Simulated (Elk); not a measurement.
# LiRu (P4/mmm) in Elk: further runs

Aim: see how the results for LiRu move with the level of theory and the settings. Levels: PBE, RPBE, BLYP, WC, AM05. Tasks: band structure.

All numbers are computed with Elk 11.2.3 (patched build); they aren't measurements. Logs are shortened: lines on timing, memory, paths and dates and some standing lists are left out, and cuts for length are marked.

### Step 1. The structure

The structure is tetragonal, space group P4/mmm (No. 123). Conventional cell: a = 3.451 Å, b = 3.451 Å, c = 2.364 Å, α = 90.00°, β = 90.00°, γ = 90.00°. Li (site symmetry 4/mmm) is surrounded by 2 Li at 2.36 Å and 4 Ru at 2.44 Å. Ru (site symmetry 4/mmm) has 2 Ru at 2.36 Å and 4 Li at 2.44 Å as nearest neighbours.

The cell was built by a generator and needn't be a form met in nature.

### Step 2. Band structure, PBE

The input, elk.in:

```
tasks
  0
  21

xctype
  20

rgkmax
  10.0

gmaxvr
  20.0

lmaxapw
  10

lmaxo
  10

nrmtscf
  1.5

nxlo
  2

lorbcnd
  .true.

nempty
  8

epspot
  1e-06

epsengy
  1e-05

maxscl
  120

stype
  3

swidth
  0.001837466

tforce
  .true.

plot1d
  8 80
  0.0 0.0 0.0
  0.0 0.5 0.0
  0.5 0.5 0.0
  0.0 0.0 0.0
  0.0 0.0 0.5
  0.0 0.5 0.5
  0.5 0.5 0.5
  0.0 0.0 0.5

sppath
  './'

avec
  6.52203067118 0.00000000000 0.00000000000
  0.00000000000 6.52203067118 0.00000000000
  0.00000000000 0.00000000000 4.46653777090

atoms
  2
  'Li.in'
  1
  0.5000000000 0.5000000000 0.0000000000   0.000 0.000 0.000
  'Ru.in'
  1
  0.0000000000 0.0000000000 0.0000000000   0.000 0.000 0.000

ngridk
  6 6 9
```

The input, Li.in:

```
 'Li'                                       : spsymb
 'lithium'                                  : spname
  -3.00000                                  : spzn
   12652.66898                              : spmass
  0.115470E-05    1.4400    55.0825    300    : rminsp, rmt, rmaxsp, nrmt
   2                                        : nstsp
   1   0   1   2.00000  F                   : nsp, lsp, ksp, occsp, spcore
   2   0   1   1.00000  F
   1                                        : apword
    0.1500   0  F                           : apwe0, apwdm, apwve
   0                                        : nlx
   3                                        : nlorb
   0   2                                    : lorbl, lorbord
    0.1500   0  F                           : lorbe0, lorbdm, lorbve
    0.1500   1  F
   1   2                                    : lorbl, lorbord
    0.1500   0  F                           : lorbe0, lorbdm, lorbve
    0.1500   1  F
   0   2                                    : lorbl, lorbord
    0.1500   0  F                           : lorbe0, lorbdm, lorbve
   -1.8784   0  T
```

The input, Ru.in:

```
 'Ru'                                       : spsymb
 'ruthenium'                                : spname
  -44.0000                                  : spzn
   184239.3393                              : spmass
  0.301511E-06    2.0900    45.0592    600    : rminsp, rmt, rmaxsp, nrmt
  15                                        : nstsp
   1   0   1   2.00000  T                   : nsp, lsp, ksp, occsp, spcore
   2   0   1   2.00000  T
   2   1   1   2.00000  T
   2   1   2   4.00000  T
   3   0   1   2.00000  T
   3   1   1   2.00000  T
   3   1   2   4.00000  T
   3   2   2   4.00000  T
   3   2   3   6.00000  T
   4   0   1   2.00000  F
   4   1   1   2.00000  F
   4   1   2   4.00000  F
   4   2   2   4.00000  F
   4   2   3   3.00000  F
   5   0   1   1.00000  F
   1                                        : apword
    0.1500   0  F                           : apwe0, apwdm, apwve
   0                                        : nlx
   6                                        : nlorb
   0   2                                    : lorbl, lorbord
    0.1500   0  F                           : lorbe0, lorbdm, lorbve
    0.1500   1  F
   1   2                                    : lorbl, lorbord
    0.1500   0  F                           : lorbe0, lorbdm, lorbve
    0.1500   1  F
   2   2                                    : lorbl, lorbord
    0.1500   0  F                           : lorbe0, lorbdm, lorbve
    0.1500   1  F
   0   2                                    : lorbl, lorbord
    0.1500   0  F                           : lorbe0, lorbdm, lorbve
   -2.8048   0  T
   1   2                                    : lorbl, lorbord
    0.1500   0  F                           : lorbe0, lorbdm, lorbve
   -1.6670   0  T
   2   2                                    : lorbl, lorbord
    0.1500   0  F                           : lorbe0, lorbdm, lorbve
   -0.1922   0  T
```

Potentials or basis: APW+lo converged.

Started as:

```bash
$ OMP_NUM_THREADS=2 elk
```

INFO.OUT:

```text
┌─────────────────────────┐
│ Elk code version 11.2.3 │
└─────────────────────────┘

All units are atomic (Hartree, Bohr, etc.)

┌─────────────────────────────────────────────────┐
│ Ground-state run starting from atomic densities │
└─────────────────────────────────────────────────┘

Lattice vectors :
   6.522030671       0.000000000       0.000000000
   0.000000000       6.522030671       0.000000000
   0.000000000       0.000000000       4.466537771

Reciprocal lattice vectors :
  0.9633786813       0.000000000       0.000000000
   0.000000000      0.9633786813       0.000000000
   0.000000000       0.000000000       1.406723872

Unit cell volume      :    189.9925994
Brillouin zone volume :    1.305578292

Muffin-tin inner radius fraction :   0.1000000000E-01

Nuclei treated as point charges

Species : 1 (Li)
 parameters loaded from : Li.in
 name : lithium
 nuclear charge    :   -3.000000000
 electronic charge :    3.000000000
 atomic mass :    12652.66898
 muffin-tin radius :    1.440000000
 number of radial points in muffin-tin :    449
 inner part over the whole radius :   0.9954166948E-02
 number on inner part of muffin-tin    :    306
 approximate nuclear radius :   0.4000070961E-04
 number of mesh points to nuclear radius :    124
 atomic positions (lattice), magnetic fields (Cartesian) :
  1 :   0.00000000  0.00000000  0.00000000    0.00000000  0.00000000  0.00000000

Species : 2 (Ru)
 parameters loaded from : Ru.in
 name : ruthenium
 nuclear charge    :   -44.00000000
 electronic charge :    44.00000000
 atomic mass :    184239.3393
 muffin-tin radius :    2.090000000
 number of radial points in muffin-tin :    897
 inner part over the whole radius :   0.9889210118E-02
 number on inner part of muffin-tin    :    641
 approximate nuclear radius :   0.8462081736E-04
 number of mesh points to nuclear radius :    336
 atomic positions (lattice), magnetic fields (Cartesian) :
  1 :   0.50000000  0.50000000  0.00000000    0.00000000  0.00000000  0.00000000

Total number of atoms per unit cell :    2
Total muffin-tin volume :    50.74850442
 ratio of muffin-tin to unit cell volume :   0.2671077957

Spin treatment :
 spin-unpolarised

Number of Bravais lattice symmetries :   16
Number of crystal symmetries         :   16
Crystal has inversion symmetry
Real symmetric eigensolver will be used

k-point grid :      6     6     9
k-point offset :    0.000000000       0.000000000       0.000000000
k-point set is reduced with full crystal symmetry group
Total number of k-points :       50

Muffin-tin radius times maximum |G+k| :    10.00000000
 using average radius
Maximum |G+k| for APW functions       :    5.665722380
Maximum (1/2)|G+k|²                   :    16.05020504
Maximum |G| for potential and density :    20.00000000
Constant for pseudocharge density :   10
 order of it for each species :   17  17
 order of it for pair densities of each species (exact exchange by exxq0 0: 21) :   13  17
Radial integration step length :    1

G-vector grid sizes :     42    42    30
Number of G-vectors :    25685

Maximum angular momentum used for
 APW functions            :   10
 outer part of muffin-tin :   10
 inner part of muffin-tin :    2

Total nuclear charge    :   -47.00000000
Total core charge       :    28.00000000
Total valence charge    :    19.00000000
Total excess charge     :    0.000000000
Total electronic charge :    47.00000000

Effective Wigner radius, rₛ :   0.9882118843

Number of empty states         :     16
Total number of valence states :     26
Total number of core states    :     28

Conduction state local-orbitals added automatically
Third-order local-orbitals added for an l without core states : F
Total number of local-orbitals :    293

Exchange-correlation functional :     20     0     0
 Perdew-Burke-Ernzerhof, Phys. Rev. Lett. 77, 3865 (1996)
 gradient requirement :    1
 generalised gradient approximation (GGA)

Smearing type :    3
[... 16 lines left out ...]

Energies :
 Fermi                       :     0.21008230606696
 sum of occupied eigenvalues :     -2709.0529816213
 electron kinetic            :      4716.6734432399
 core electron kinetic       :      4584.5762199809
 Coulomb                     :     -9121.1636201126
 Coulomb potential           :     -7258.7841926802
 nuclear-nuclear             :     -476.30143620914
 electron-nuclear            :     -10038.234400724
 Madelung                    :     -5491.7715237725
 xc potential                :     -166.94223218100
 exchange                    :     -132.90781237856
 correlation                 :     -2.3985006057648
 electron entropic           :    -0.45870230298983E-03
 total energy                :     -4539.7969485593

Density of states at Fermi energy :    38.63309673
 (states/Hartree/unit cell)

Estimated indirect band gap :   0.2440948420E-02
 from k-point 32 to k-point 48
Estimated direct band gap   :   0.1105893744E-01
 at k-point 42

Charges :
 core                        :    28.00000000
 valence                     :    19.00000000
 interstitial                :    4.094187217
 muffin-tins (core leakage)
  species : 1 (Li)
   atom 1                    :    2.091002909     (   0.000000000    )
  species : 2 (Ru)
   atom 1                    :    40.81480987     (  0.2299591280E-05)
 total in muffin-tins        :    42.90581278
 total calculated charge     :    47.00000127
 total charge                :    47.00000000
 error                       :   0.1265218017E-05

┌─────────────────┐
│ Loop number : 2 │
└─────────────────┘

Energies :
 Fermi                       :     0.21000796527173
 sum of occupied eigenvalues :     -2709.1312916077
 electron kinetic            :      4716.4093127069
 core electron kinetic       :      4584.2366785970
 Coulomb                     :     -9121.3464521379
 Coulomb potential           :     -7258.5592818384
 nuclear-nuclear             :     -476.30143620914
 electron-nuclear            :     -10038.825984741
 Madelung                    :     -5492.0668112187
 xc potential                :     -166.98132247616
 exchange                    :     -132.92217041861
 correlation                 :     -2.3985212849063
 electron entropic           :    -0.45410436291472E-03
 total energy                :     -4540.2582852389

Density of states at Fermi energy :    38.29094144
 (states/Hartree/unit cell)

Estimated indirect band gap :   0.2321572677E-02
 from k-point 32 to k-point 48
Estimated direct band gap   :   0.1208570736E-01
 at k-point 42

Charges :
 core                        :    28.00000000
 valence                     :    19.00000000
 interstitial                :    4.079276380
 muffin-tins (core leakage)
  species : 1 (Li)
   atom 1                    :    2.089702247     (   0.000000000    )
  species : 2 (Ru)
   atom 1                    :    40.83102137     (  0.2293998385E-05)
 total in muffin-tins        :    42.92072362
 total calculated charge     :    47.00000125
 total charge                :    47.00000000
 error                       :   0.1252329909E-05

RMS change in Kohn-Sham potential (target) :    5.721659373     (  0.1000000000E-05)
Absolute change in total energy (target)   :   0.4613366796     (  0.1000000000E-04)

[... 15 loops left out; their totals and residuals stand in TOTENERGY.OUT and RMSDVS.OUT ...]

┌──────────────────┐
│ Loop number : 18 │
└──────────────────┘

Energies :
 Fermi                       :     0.31633292551498
 sum of occupied eigenvalues :     -2705.6837630203
 electron kinetic            :      4722.3790596065
 core electron kinetic       :      4584.3778771811
 Coulomb                     :     -9125.9659686161
 Coulomb potential           :     -7251.1092392755
 nuclear-nuclear             :     -476.30143620914
 electron-nuclear            :     -10055.368978329
 Madelung                    :     -5500.4113489784
 xc potential                :     -176.95358335128
 exchange                    :     -133.34041848196
 correlation                 :     -2.3996847247531
 electron entropic           :    -0.42051561117898E-03
 total energy                :     -4539.3274327320

Density of states at Fermi energy :    37.66495425
 (states/Hartree/unit cell)

Estimated indirect band gap :   0.2008252429E-02
 from k-point 48 to k-point 41
Estimated direct band gap   :   0.1745230733E-01
 at k-point 32

Charges :
 core                        :    28.00000000
 valence                     :    19.00000000
 interstitial                :    3.623731168
 muffin-tins (core leakage)
  species : 1 (Li)
   atom 1                    :    2.056829953     (   0.000000000    )
  species : 2 (Ru)
   atom 1                    :    41.31943888     (  0.2171506793E-05)
 total in muffin-tins        :    43.37626883
 total calculated charge     :    47.00000049
 total charge                :    47.00000000
 error                       :   0.4947475247E-06

RMS change in Kohn-Sham potential (target) :   0.5137399571E-07 (  0.1000000000E-05)
Absolute change in total energy (target)   :   0.6026625670E-05 (  0.1000000000E-04)

Convergence targets achieved

┌──────────────────┐
│ Loop number : 19 │
└──────────────────┘

Energies :
 Fermi                       :     0.31633293507362
 sum of occupied eigenvalues :     -2705.6837625967
 electron kinetic            :      4722.3790595607
 core electron kinetic       :      4584.3778770956
 Coulomb                     :     -9125.9659686533
 Coulomb potential           :     -7251.1092391808
 nuclear-nuclear             :     -476.30143620914
 electron-nuclear            :     -10055.368978467
 Madelung                    :     -5500.4113490629
 xc potential                :     -176.95358297658
 exchange                    :     -133.34041848571
 correlation                 :     -2.3996847248429
 electron entropic           :    -0.42051561311852E-03
 total energy                :     -4539.3274328187

Density of states at Fermi energy :    37.66495456
 (states/Hartree/unit cell)

Estimated indirect band gap :   0.2008252401E-02
 from k-point 48 to k-point 41
Estimated direct band gap   :   0.1745230734E-01
 at k-point 32

Charges :
 core                        :    28.00000000
 valence                     :    19.00000000
 interstitial                :    3.623731163
 muffin-tins (core leakage)
  species : 1 (Li)
   atom 1                    :    2.056829953     (   0.000000000    )
  species : 2 (Ru)
   atom 1                    :    41.31943888     (  0.2171507465E-05)
 total in muffin-tins        :    43.37626884
 total calculated charge     :    47.00000049
 total charge                :    47.00000000
 error                       :   0.4947470060E-06

┌──────────────────────────────┐
│ Self-consistent loop stopped │
└──────────────────────────────┘

Wrote STATE.OUT

Warning : forces can be off the total's slope at a low rgkmax or by a GGA

Forces :
 species :    1 (Li)
  atom :    1
   Hellmann-Feynman          :     0.00000000    0.00000000    0.00000000
   IBS                       :     0.00000000    0.00000000    0.00000000
   total force               :     0.00000000    0.00000000    0.00000000
   total magnitude           :     0.00000000
 species :    2 (Ru)
  atom :    1
   Hellmann-Feynman          :     0.00000000   -0.00000000    0.00000000
   IBS                       :     0.00000000    0.00000000    0.00000000
   total force               :     0.00000000    0.00000000    0.00000000
   total magnitude           :     0.00000000
```

It took 2.3 min on 2 threads of Arm Neoverse V2, shared host; peak memory 0.24 GiB.

Results:

```
Free energy                          : -123521.3921 eV
Band gap along the path              : none (metal or under the smearing width)
Density of states at the Fermi level : 1.38 states/eV per cell
```

Levels at the corners of the path, in eV from the Fermi level:
```csv
point,band 6,band 7,band 8,band 9,band 10,band 11,band 12,band 13
Γ,-5.53,-4.45,-2.82,-0.86,1.59,1.59,5.11,5.11
X,-5.07,-3.88,-2.03,-0.92,0.53,1.36,1.62,10.21
M,-4.93,-2.79,-0.21,-0.21,-0.04,1.41,1.41,2.94
Γ,-5.53,-4.45,-2.82,-0.86,1.59,1.59,5.11,5.11
Z,-3.15,-3.15,-1.16,-0.89,0.04,0.06,8.59,10.59
R,-4.49,-3.03,-1.31,-0.66,1.32,4.21,5.41,6.45
A,-4.04,-4.04,-0.85,0.69,2.16,4.07,5.72,5.72
Z,-3.15,-3.15,-1.16,-0.89,0.04,0.06,8.59,10.59
```

### Step 3. Band structure, RPBE

elk.in, as its differences from that of step 2:

```diff
@@ -3,5 +3,8 @@
   21
+  33
+  43
+  53
 
 xctype
-  20
+  100 117 130
 
@@ -60,2 +63,12 @@
 
+plot3d
+  0 0 0
+  1 0 0
+  0 1 0
+  0 0 1
+  18 18 12
+
+tshift
+  .false.
+
 sppath
```

Li.in is that of step 2.

Ru.in is that of step 2.

Potentials or basis: APW+lo converged.

Started as:

```bash
$ OMP_NUM_THREADS=2 elk
```

It took 2.6 min on 2 threads of Arm Neoverse V2, shared host; peak memory 0.25 GiB.

It converged, with:

| Quantity | Value |
| --- | --- |
| Free energy | -123529.4521 eV |
| Band gap along the path | none (metal or under the smearing width) |
| Density of states at the Fermi level | 1.40 states/eV per cell |

Levels at the corners of the path, in eV from the Fermi level:
| point | band 7 | band 8 | band 9 | band 10 | band 11 | band 12 |
| --- | --- | --- | --- | --- | --- | --- |
| Γ | -4.46 | -2.83 | -0.88 | 1.58 | 1.58 | 5.16 |
| X | -3.87 | -2.04 | -0.93 | 0.54 | 1.36 | 1.61 |
| M | -2.80 | -0.20 | -0.20 | -0.04 | 1.40 | 1.40 |
| Γ | -4.46 | -2.83 | -0.88 | 1.58 | 1.58 | 5.16 |
| Z | -3.15 | -1.17 | -0.89 | 0.04 | 0.05 | 8.59 |
| R | -3.02 | -1.30 | -0.66 | 1.32 | 4.20 | 5.46 |
| A | -4.04 | -0.86 | 0.69 | 2.16 | 4.12 | 5.77 |
| Z | -3.15 | -1.17 | -0.89 | 0.04 | 0.05 | 8.59 |

### Step 4. Band structure, BLYP

elk.in, as its differences from that of step 3:

```diff
@@ -3,8 +3,5 @@
   21
-  33
-  43
-  53
 
 xctype
-  100 117 130
+  100 106 131
 
@@ -63,12 +60,2 @@
 
-plot3d
-  0 0 0
-  1 0 0
-  0 1 0
-  0 0 1
-  18 18 12
-
-tshift
-  .false.
-
 sppath
```

Li.in is that of step 3.

Ru.in is that of step 3.

Started as:

```bash
$ OMP_NUM_THREADS=2 elk
```

Wall time 2.4 min (2 threads of Arm Neoverse V2, shared host); peak memory 0.24 GiB.

Results (log left out):

```yaml
Free_energy: -123535.9648 eV
Band_gap_along_the_path: none (metal or under the smearing width)
Density_of_states_at_the_Fermi_level: 1.20 states/eV per cell
```

Levels at the corners of the path, in eV from the Fermi level:
```csv
point,band 5,band 6,band 7,band 8,band 9,band 10,band 11,band 12,band 13,band 14
Γ,-41.81,-5.44,-4.43,-2.80,-0.91,1.60,1.60,5.12,5.12,12.94
X,-41.81,-5.02,-3.86,-2.08,-0.75,0.50,1.37,1.62,10.18,11.28
M,-41.81,-4.89,-2.79,-0.10,-0.10,-0.05,1.41,1.41,2.83,8.06
Γ,-41.81,-5.44,-4.43,-2.80,-0.91,1.60,1.60,5.12,5.12,12.94
Z,-41.88,-3.14,-3.14,-1.17,-0.95,0.01,0.28,8.60,10.44,10.44
R,-41.88,-4.44,-3.02,-1.34,-0.72,1.28,4.39,5.64,6.44,9.24
A,-41.91,-4.01,-4.01,-0.90,0.68,2.11,4.31,5.68,5.68,8.11
Z,-41.88,-3.14,-3.14,-1.17,-0.95,0.01,0.28,8.60,10.44,10.44
```

(Continued in part 2 of 2.)
